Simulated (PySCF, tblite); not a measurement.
# C5H12AsBS: geometry, infrared bands and NMR shifts

What infrared bands and NMR shifts should C5H12AsBS (`C#C[BH2-][AsH2+]CCSC`) show?

Programs: tblite 0.8.0 and PySCF 2.14.0, with density-fitted response routines of our own. Each step states its level of theory. These are calculated values for one molecule in the gas phase, unless marked as measured. Atoms are numbered from 0 throughout.

**1. Starting geometry**

20 atoms, charge 0, multiplicity 1; geometry from: force field or distance geometry start.

Bonds of the start (Å): C0–C1 1.20, C1–B2 1.56, B2–As3 2.06, As3–C4 1.98, C4–C5 1.52, C5–S6 1.83, S6–C7 1.83, C0–H8 1.08, B2–H9 1.21, B2–H10 1.20, As3–H11 1.55, As3–H12 1.56, C4–H13 1.11, C4–H14 1.12, C5–H15 1.13, C5–H16 1.10, C7–H17 1.12, C7–H18 1.10, C7–H19 1.12.

**2. Optimising the geometry with GFN2-xTB**

Job settings and geometry (Å):

```
{"job": {"kind": "relax", "xc": "GFN2-xTB", "basis": "xTB"}, "charge": 0, "multiplicity": 1}
C     -3.347500     1.575600     0.123300
C     -3.034400     0.422600     0.047500
B     -2.615500    -1.078000    -0.032700
As    -0.652700    -1.153400    -0.646200
C      0.344600    -0.090800     0.694600
C      0.833200     1.170100    -0.000400
S      1.924900     0.630700    -1.367200
C      3.441500    -0.138400    -0.690700
H     -3.652600     2.605900     0.197500
H     -2.733200    -1.508200     1.093000
H     -3.308300    -1.705700    -0.779100
H     -0.138600    -2.603600    -0.804300
H     -0.599300    -0.461900    -2.043800
H      1.168300    -0.736700     1.059600
H     -0.331600     0.258100     1.514000
H      1.424400     1.734000     0.780800
H      0.007000     1.814300    -0.333400
H      4.282800     0.532100    -0.993700
H      3.582700    -1.158700    -1.064200
H      3.399200    -0.097400     0.422800
```

Command:

```console
OMP_NUM_THREADS=1 python probes_run.py task.json out
```

This one command runs all jobs of the session in turn.

The program printed:

```text
step      E/eV     max force
  0    -640.42352    2.132
  1    -640.63286    2.600
  2    -640.75452    3.920
  3    -640.97909    0.989
  4    -641.08881    0.755
  5    -641.15162    0.664
  6    -641.18578    0.464
  7    -641.21933    0.358
  8    -641.24358    0.447
  9    -641.26188    0.371
 10    -641.27452    0.288
 11    -641.28688    0.316
 12    -641.29897    0.294
 13    -641.30828    0.292
 14    -641.31407    0.182
 15    -641.31727    0.102
 16    -641.31915    0.103
 17    -641.32077    0.140
 18    -641.32207    0.113
 19    -641.32288    0.067
 20    -641.32343    0.059
 21    -641.32395    0.072
 22    -641.32463    0.079
 23    -641.32547    0.069
 24    -641.32635    0.065
 25    -641.32722    0.078
 26    -641.32821    0.091
 27    -641.32943    0.089
 28    -641.33078    0.088
 29    -641.33208    0.090
 30    -641.33319    0.078
 31    -641.33410    0.078
 32    -641.33486    0.057
 33    -641.33551    0.063
 34    -641.33623    0.076
 35    -641.33731    0.097
 36    -641.33894    0.106
 37    -641.34101    0.119
 38    -641.34309    0.124
 39    -641.34484    0.115
 40    -641.34626    0.114
 41    -641.34755    0.092
 42    -641.34892    0.124
 43    -641.35070    0.154
 44    -641.35301    0.143
 45    -641.35534    0.129
 46    -641.35633    0.181
 47    -641.35852    0.093
 48    -641.35961    0.095
 49    -641.36115    0.086
 50    -641.36217    0.080
 51    -641.36319    0.072
 52    -641.36408    0.067
 53    -641.36520    0.092
 54    -641.36648    0.112
 55    -641.36780    0.099
 56    -641.36882    0.064
 57    -641.36966    0.067
 58    -641.37057    0.072
 59    -641.37170    0.094
 60    -641.37278    0.073
 61    -641.37359    0.096
 62    -641.37445    0.087
 63    -641.37552    0.081
 64    -641.37739    0.114
 65    -641.37882    0.101
 66    -641.38022    0.074
 67    -641.38129    0.085
 68    -641.38275    0.117
 69    -641.38429    0.157
 70    -641.38606    0.164
 71    -641.38782    0.096
 72    -641.38997    0.105
 73    -641.39105    0.123
 74    -641.39321    0.120
 75    -641.39412    0.070
 76    -641.39465    0.069
 77    -641.39525    0.058
 78    -641.39605    0.055
 79    -641.39667    0.057
 80    -641.39710    0.045
 81    -641.39742    0.040
 82    -641.39782    0.044
 83    -641.39826    0.068
 84    -641.39865    0.060
 85    -641.39894    0.036
 86    -641.39921    0.045
 87    -641.39955    0.047
 88    -641.40000    0.053
 89    -641.40042    0.042
 90    -641.40070    0.030
 91    -641.40089    0.033
 92    -641.40108    0.037
 93    -641.40128    0.037
 94    -641.40145    0.033
 95    -641.40161    0.034
 96    -641.40178    0.036
 97    -641.40205    0.039
 98    -641.40236    0.034
 99    -641.40262    0.031
100    -641.40280    0.035
101    -641.40302    0.037
102    -641.40333    0.048
103    -641.40375    0.047
104    -641.40416    0.046
105    -641.40448    0.093
106    -641.40482    0.060
107    -641.40526    0.057
108    -641.40596    0.065
109    -641.40636    0.075
110    -641.40672    0.038
111    -641.40699    0.028
112    -641.40716    0.034
113    -641.40751    0.045
114    -641.40777    0.044
115    -641.40796    0.030
116    -641.40808    0.026
117    -641.40821    0.023
118    -641.40837    0.026
119    -641.40858    0.033
120    -641.40882    0.037
121    -641.40909    0.038
122    -641.40945    0.032
123    -641.40988    0.046
124    -641.41030    0.057
125    -641.41061    0.048
126    -641.41081    0.031
127    -641.41096    0.028
128    -641.41110    0.032
129    -641.41123    0.035
130    -641.41134    0.029
131    -641.41145    0.042
132    -641.41158    0.031
133    -641.41180    0.042
134    -641.41195    0.038
135    -641.41215    0.038
136    -641.41235    0.041
137    -641.41265    0.046
138    -641.41305    0.065
139    -641.41351    0.062
140    -641.41390    0.041
141    -641.41418    0.038
142    -641.41445    0.038
143    -641.41476    0.049
144    -641.41504    0.037
145    -641.41525    0.034
146    -641.41540    0.022
147    -641.41555    0.038
148    -641.41572    0.039
149    -641.41593    0.032
150    -641.41613    0.034
151    -641.41633    0.040
152    -641.41658    0.056
153    -641.41692    0.059
154    -641.41744    0.067
155    -641.41822    0.084
156    -641.41929    0.086
157    -641.42055    0.091
158    -641.42162    0.106
159    -641.42216    0.175
160    -641.42351    0.106
161    -641.42409    0.045
162    -641.42489    0.043
163    -641.42526    0.041
164    -641.42559    0.037
165    -641.42582    0.059
166    -641.42608    0.046
167    -641.42639    0.050
168    -641.42668    0.041
169    -641.42692    0.036
170    -641.42716    0.040
171    -641.42738    0.035
172    -641.42761    0.047
173    -641.42786    0.033
174    -641.42814    0.046
175    -641.42841    0.045
176    -641.42871    0.045
177    -641.42904    0.066
178    -641.42942    0.049
179    -641.42973    0.041
180    -641.42999    0.039
181    -641.43017    0.032
182    -641.43031    0.053
183    -641.43045    0.027
184    -641.43059    0.052
185    -641.43073    0.030
186    -641.43083    0.031
187    -641.43093    0.023
188    -641.43097    0.015
189    -641.43103    0.018
190    -641.43109    0.025
191    -641.43117    0.025
192    -641.43124    0.018
193    -641.43130    0.020
194    -641.43135    0.016
195    -641.43138    0.015
196    -641.43141    0.009
```

Along the way: (not every step is listed)

```tsv
step	energy from step 0 (eV)	largest force (eV/Å)
0	0.0000	2.1316
1	-0.2093	2.5998
2	-0.3310	3.9198
3	-0.5556	0.9886
4	-0.6653	0.7551
5	-0.7281	0.6641
6	-0.7623	0.4637
7	-0.7958	0.3580
8	-0.8201	0.4465
26	-0.9047	0.0912
44	-0.9295	0.1432
62	-0.9509	0.0870
80	-0.9736	0.0446
98	-0.9788	0.0344
116	-0.9846	0.0258
134	-0.9884	0.0382
152	-0.9931	0.0556
170	-1.0036	0.0395
188	-1.0074	0.0150
191	-1.0076	0.0249
192	-1.0077	0.0185
193	-1.0078	0.0202
194	-1.0078	0.0162
195	-1.0079	0.0147
196	-1.0079	0.0086
```

Distances of close pairs at the start and the end, largest changes first:

```tsv
bond	before (Å)	after (Å)	change (Å)
As3–H12	1.560	1.483	-0.077
B2–As3	2.058	2.114	+0.056
As3–H11	1.547	1.500	-0.047
C5–H15	1.130	1.093	-0.037
C7–H17	1.118	1.085	-0.033
C7–H19	1.115	1.087	-0.029
C0–H8	1.077	1.053	-0.024
C4–H14	1.118	1.098	-0.021
```

The final coordinates are the input of the step that follows.

**3. Harmonic vibrations with GFN2-xTB**

Job settings and geometry (Å):

```
{"job": {"kind": "ir", "xc": "GFN2-xTB", "basis": "xTB"}, "charge": 0, "multiplicity": 1}
C     -3.648444     1.165644     0.466489
C     -3.192670     0.067318     0.280468
B     -2.623793    -1.357638     0.043502
As    -0.785320    -0.776672    -0.823289
C      0.256964     0.303662     0.445531
C      1.184311     1.325033    -0.189579
S      2.292347     0.624454    -1.454571
C      3.317854    -0.456410    -0.420307
H     -4.083550     2.108655     0.641257
H     -2.303413    -1.937024     1.035858
H     -3.214547    -2.006778    -0.755823
H      0.310308    -1.586377    -1.450596
H     -0.854108     0.187690    -1.947711
H      0.813220    -0.381341     1.096751
H     -0.471640     0.822948     1.081268
H      1.806045     1.823329     0.558545
H      0.608289     2.080443    -0.727974
H      4.118069    -0.821951    -1.055271
H      2.732051    -1.295306    -0.048185
H      3.732880     0.121000     0.401208
```

The program printed:

```text
mode    cm-1     km/mol
  1      20.2      2.15
  2      40.7      0.39
  3      57.9      2.59
  4      71.9      4.95
  5     112.2      4.98
  6     118.7      4.37
  7     154.1      3.51
  8     206.4      0.37
  9     254.3      1.21
 10     262.1      1.20
 11     267.3      2.49
 12     276.3      0.12
 13     366.4      2.33
 14     427.4     33.43
 15     549.9     45.50
 16     619.2      5.27
 17     638.0     18.06
 18     669.2     26.32
 19     682.6     60.54
 20     686.6      9.98
 21     733.6     26.59
 22     743.4     48.34
 23     818.6     76.45
 24     831.2      4.11
 25     882.0     19.31
 26     891.6     14.81
 27     929.6    291.81
 28     944.4      3.86
 29     960.7     19.39
 30     994.4     18.43
 31    1035.3      7.32
 32    1088.9     14.21
 33    1147.2     24.16
 34    1158.3     36.36
 35    1252.0      0.69
 36    1257.1      9.21
 37    1318.0      0.34
 38    1431.2      1.66
 39    1441.7      3.23
 40    1448.3      5.03
 41    1458.0      4.57
 42    1910.1    682.34
 43    2043.3    435.48
 44    2207.4      0.97
 45    2408.9    143.06
 46    2465.6    150.93
 47    2891.7     25.52
 48    2911.0     18.35
 49    2944.0     35.24
 50    2974.5     10.51
 51    2988.4     16.96
 52    3023.9      9.45
 53    3063.0      2.81
 54    3342.9      3.72
```

The strongest bands and the atoms that carry them (share of the mass-weighted mode):

```tsv
cm⁻¹	km/mol	atoms
683	60.5	C5 20 %, H11 17 %, H12 11 %, S6 11 %
743	48.3	H12 38 %, H10 12 %
819	76.5	H11 20 %, C5 17 %, C4 16 %, H15 14 %
930	291.8	H10 22 %, H12 22 %, H11 21 %, H9 16 %
1910	682.3	H11 99 %
2043	435.5	H12 99 %
2409	143.1	H9 93 %
2466	150.9	H10 93 %
```

**4. NMR shieldings: PBE0/pcSseg-1**

The job, as its differences from that of step 3:

```diff
@@ -1,2 +1,2 @@
-{"job": {"kind": "ir", "xc": "GFN2-xTB", "basis": "xTB"}, "charge": 0, "multiplicity": 1}
+{"job": {"kind": "nmr", "xc": "PBE0", "basis": "pcSseg-1"}, "charge": 0, "multiplicity": 1}
 C     -3.648444     1.165644     0.466489
```

Level: GIAO PBE0/pcSseg-1 NMR shielding, non-relativistic, gas phase.

The program printed:

```text
coarse grid: 74392 points
cycle   1  E = -2855.5195164859  dE = -1.224e-01  |g| = 8.637e-01  |ddm| = 4.113e+00
cycle   2  E = -2855.4948364197  dE =  2.468e-02  |g| = 8.242e-01  |ddm| = 1.394e+00
cycle   3  E = -2855.5988379615  dE = -1.040e-01  |g| = 2.197e-01  |ddm| = 8.563e-01
cycle   4  E = -2855.6078921213  dE = -9.054e-03  |g| = 1.084e-01  |ddm| = 2.040e-01
cycle   5  E = -2855.6106013282  dE = -2.709e-03  |g| = 1.602e-02  |ddm| = 9.361e-02
cycle   6  E = -2855.6106739513  dE = -7.262e-05  |g| = 4.305e-03  |ddm| = 2.396e-02
cycle   7  E = -2855.6106783037  dE = -4.352e-06  |g| = 1.518e-03  |ddm| = 5.634e-03
final grid: 156536 points
cycle   8  E = -2855.6106345716  dE =  3.519e-07  |g| = 2.071e-03  |ddm| = 4.633e-03
cycle   9  E = -2855.6106333045  dE =  1.267e-06  |g| = 3.012e-03  |ddm| = 5.048e-03
cycle  10  E = -2855.6106356867  dE = -2.382e-06  |g| = 2.446e-04  |ddm| = 2.995e-03
cycle  11  E = -2855.6106357004  dE = -1.366e-08  |g| = 6.394e-05  |ddm| = 2.297e-04
cycle  12  E = -2855.6106357015  dE = -1.086e-09  |g| = 1.655e-05  |ddm| = 7.100e-05
cycle  13  E = -2855.6106357015  dE = -5.184e-11  |g| = 2.871e-06  |ddm| = 1.476e-05
converged SCF energy = -2855.6106357015

GIAO shielding tensors (ppm)
atom      isotropic    diamagn.    paramagn.     s11        s22        s33       span
  0 C       91.750     259.846    -168.096     13.899     24.297    237.054    223.155
  1 C       88.474     258.046    -169.572    -14.986    -11.225    291.632    306.618
  2 B      136.208     185.917     -49.709    125.494    132.834    150.295     24.800
  3 As    1505.209    2879.687   -1374.478   1346.625   1546.031   1622.970    276.345
  4 C      166.682     252.967     -86.284    136.212    173.829    190.005     53.793
  5 C      145.986     249.329    -103.342    132.973    150.429    154.558     21.585
  6 S      558.435    1057.318    -498.882    441.504    492.075    741.727    300.223
  7 C      169.239     251.550     -82.311    151.382    168.094    188.239     36.857
  8 H       29.939      33.015      -3.077     24.631     25.358     39.827     15.196
  9 H       29.416      27.546       1.870     25.618     28.282     34.347      8.729
 10 H       29.306      26.715       2.590     24.957     28.309     34.651      9.693
 11 H       26.208      30.323      -4.115     17.552     23.533     37.539     19.987
 12 H       27.950      31.946      -3.995     20.863     24.434     38.553     17.690
 13 H       29.575      33.838      -4.263     24.408     29.199     35.119     10.711
 14 H       28.837      33.849      -5.012     21.595     28.795     36.121     14.526
 15 H       28.584      31.071      -2.487     21.890     27.927     35.935     14.044
 16 H       29.188      31.888      -2.700     23.205     28.641     35.719     12.514
 17 H       29.711      28.410       1.301     24.619     26.104     38.411     13.792
 18 H       29.385      32.240      -2.855     23.099     30.026     35.031     11.932
 19 H       29.950      29.679       0.271     25.097     26.867     37.886     12.789
```

Wall time 61 s (1 thread of Arm Neoverse V2, shared host); peak memory 1 GiB.

Shifts follow as δ = σ(reference) − σ, with reference shieldings (ppm) from runs at the same level and on the same kind of geometry: ¹H TMS 31.72, ¹³C TMS 186.9, ¹¹B BF3·OEt2 100.1, ³³S CS2 504, ⁷⁵As AsH3 1989. The references are single molecules in the gas phase. Shifts against hydride references such as AlH4− lie on their own scale. Atoms listed in one row are averaged.

```tsv
atoms	environment	σ (ppm)	δ (ppm)
C1	alkyne carbon	88.5	98.5
C0	terminal alkyne carbon	91.7	95.2
C5	sp3 CH2 bonded to S	146.0	40.9
C4	sp3 CH2 bonded to As	166.7	20.2
C7	methyl carbon bonded to S	169.2	17.7
H11, H12	hydrogen on an arsenic bonded to C, B	27.08	4.64
H15, H16	hydrogen on an sp3 CH2 bonded to S	28.89	2.83
H13, H14	hydrogen on an sp3 CH2 bonded to As	29.21	2.51
H9, H10	hydrogen on a boron bonded to C, As	29.36	2.36
H17, H18, H19	hydrogen on a methyl carbon bonded to S	29.68	2.03
H8	hydrogen on a terminal alkyne carbon	29.94	1.78
B2	boron bonded to C, As, 2 H	136.2	-36.1
As3	arsenic bonded to C, B, 2 H	1505	483
S6	sulfide sulfur	558	-55
```

The run also stored atomic charges by several schemes (e):

```tsv
atoms	Mulliken	IAO	Hirshfeld	ESP fit
C0	-0.33	-0.28	-0.14	-0.48
C1	-0.03	-0.12	-0.12	-0.02
B2	0.08	-0.43	-0.07	-0.04
As3	0.05	0.71	0.37	0.19
C4	-0.36	-0.44	-0.11	0.15
C5	-0.31	-0.33	-0.07	-0.40
S6	-0.07	0.07	0.00	-0.18
C7	-0.38	-0.51	-0.12	-0.46
```

Mayer bond orders: C0–C1 2.53, C1–B2 0.94, B2–As3 0.60, As3–C4 0.99, C4–C5 1.00, C5–S6 1.01, S6–C7 0.99.

The fields below are evaluated on a grid from the run's orbitals.

Frontier orbitals at PBE0/pcSseg-1, with the share of their density that lies nearest to each atom:

```tsv
orbital	energy (eV)	lies on
HOMO	-6.84	S6 65 %; C0 6 %
LUMO	-0.12	H11 26 %; As3 19 %; C0 12 %
```

ELF in a plane through or near 6 of the atoms.

Ten even steps from '0' (0.00) to '9' (1.00):
```
0000000000000000000000000000
0000000000000000000000000000
0000000000000000000000000000
0000000000000000000004630000
0000000005741000000169992000
0000000017973200002379993000
0000000005954301004666981000
0000000002626633005717651000
0000012112559754006883752000
0000036663226686106467752000
0000564164004784426816541000
0005998275001413374686210000
0004998687002411581442000000
0001894386006744761387100000
0000000021018744325999600000
0000000000005411004999500000
0000000000000000001576000000
0000000000000000000010000000
0000000000000000000000000000
0000000000000000000000000000
```
The map spans 13.6 Å across and 9.5 Å up, centred on the molecule. Atoms in the plane (x, y in Å): C0 (3.7, 1.2), C1 (3.2, 0.1), B2 (2.6, -1.3), C5 (-1.2, 1.3), C7 (-3.3, -0.4), H8 (4.1, 2.1).

On the surface of density 0.002 e/bohr³ the electrostatic potential runs from -1.44 V near C1 to 1.36 V near H13.

**5. Summary of results**

```
                                                              quantity                                   value
                             strongest single infrared mode (GFN2-xTB)                   1910 cm⁻¹, 682 km/mol
                                          zero-point energy (GFN2-xTB)                           92.1 kcal/mol
                                ¹³C shifts against TMS (PBE0/pcSseg-1)        98.5, 95.2, 40.9, 20.2, 17.7 ppm
¹H shifts against TMS (PBE0/pcSseg-1, means over atoms taken as alike)  4.64, 2.83, 2.51, 2.36, 2.03, 1.78 ppm
                           ¹¹B shifts against BF3·OEt2 (PBE0/pcSseg-1)                               -36.1 ppm
                              ⁷⁵As shifts against AsH3 (PBE0/pcSseg-1)                                 483 ppm
                                ³³S shifts against CS2 (PBE0/pcSseg-1)                                 -55 ppm
                                 surface potential, least and greatest                      -1.44 V and 1.36 V
```

**Reading.** The optimisation took 196 steps and gained 1.008 eV; among the close pairs (by a distance rule), As3–H12 changed most, from 1.560 to 1.483 Å. No mode is imaginary among the 54: a minimum at this level. The strongest single mode, at 1910 cm⁻¹, moves mainly H11. GFN2-xTB is a fitted tight-binding method: band positions and strengths are rough. Its intensities can rank the bands wrongly. Spin-orbit coupling is left out, which matters for shieldings and couplings at and beside the heavy atoms.
